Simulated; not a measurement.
Write a Python script for the program through its Python package that makes a rigid scan of one bond length of GeH₃O₂, SMILES [O][GeH2][OH]. Use (for the species named): B3LYP, def2-SVP basis, multiplicity 2.

```yaml
atoms:
  - { symbol: O, position_ang: [-1.6423, -0.4270, 0.6875] }
  - { symbol: Ge, position_ang: [-0.2735, 0.1755, -0.2562] }
  - { symbol: O, position_ang: [1.1538, 0.1156, 0.7677] }
  - { symbol: H, position_ang: [0.0074, -0.7263, -1.4934] }
  - { symbol: H, position_ang: [-0.5016, 1.6292, -0.7442] }
  - { symbol: H, position_ang: [1.2982, -0.8309, 0.9924] }
```

Script `scan_geh3o2.py`:
```python
"""Stretching a bond of GeH3O2, the rest held rigid."""

import dft as az
import numpy as np

GEOMETRY = """
O    -1.64230   -0.42700    0.68750
Ge   -0.27350    0.17550   -0.25620
O     1.15380    0.11560    0.76770
H     0.00740   -0.72630   -1.49340
H    -0.50160    1.62920   -0.74420
H     1.29820   -0.83090    0.99240
"""

system = az.Crystal.molecule()
for line in GEOMETRY.strip().splitlines():
    symbol, *xyz = line.split()
    system = system.atom(symbol, [float(v) for v in xyz])

symbols = [site.symbol for site in system.cartesian_sites]
start = np.array([site.position_ang for site in system.cartesian_sites])
axis = (start[5] - start[2]) / np.linalg.norm(start[5] - start[2])
moving = [5]
lengths, energies = [0.865, 0.905, 0.944, 0.983, 1.023, 1.062, 1.101, 1.16], []
for length in lengths:
    xyz = start.copy()
    xyz[moving] += (length - np.linalg.norm(start[5] - start[2])) * axis
    point = az.Crystal.molecule()
    for symbol, place in zip(symbols, xyz):
        point = point.atom(symbol, place.tolist())
    job = (
        point.calculation()
        .basis(gaussian="def2-SVP")  # the orbital basis, by name
        .functional("B3LYP")
        .spin("collinear", total=1)
    )
    report = job.run().report
    energies.append(report["free_energy_ev"])
    print(f"r = {length:6.3f} A  E = {energies[-1]:.5f} eV  <S^2> = {abs(report['mean_field']['state']['spin_squared']):.3f}")

# quartic fit about the minimum
fit = np.polynomial.Polynomial.fit(lengths, np.array(energies) - min(energies), 4).convert()
roots = [r.real for r in fit.deriv().roots() if abs(r.imag) < 1e-9 and fit.deriv(2)(r.real) > 0]
r_e = min(roots, key=lambda r: abs(r - lengths[int(np.argmin(energies))]))
print(f"minimum of the fit at {r_e:.4f} A, force constant {fit.deriv(2)(r_e):.2f} eV/A^2")
```

```console
$ python scan_geh3o2.py
r =  0.865 A  E = -60650.12014 eV  <S^2> = 0.754
r =  0.905 A  E = -60650.34954 eV  <S^2> = 0.754
r =  0.944 A  E = -60650.45158 eV  <S^2> = 0.754
r =  0.983 A  E = -60650.46175 eV  <S^2> = 0.754
r =  1.023 A  E = -60650.39960 eV  <S^2> = 0.754
r =  1.062 A  E = -60650.28558 eV  <S^2> = 0.754
r =  1.101 A  E = -60650.13222 eV  <S^2> = 0.754
r =  1.160 A  E = -60649.84791 eV  <S^2> = 0.754
minimum of the fit at 0.9680 A, force constant 51.35 eV/A^2
```

Caveats:
- The settings weren't tested for convergence.
- The rest of the molecule is held rigid at a force-field or estimated start geometry, and the basis set is modest; single-reference methods fail as a bond breaks.
- The species is open-shell (spin multiplicity 2).
- b3lyp holds the VWN-RPA fit, as in Gaussian; the form of ORCA and Turbomole is b3lyp5.
- Timing: 110 s on 1 thread of Arm Neoverse N1, on a shared host, peak memory 0.27 GiB.
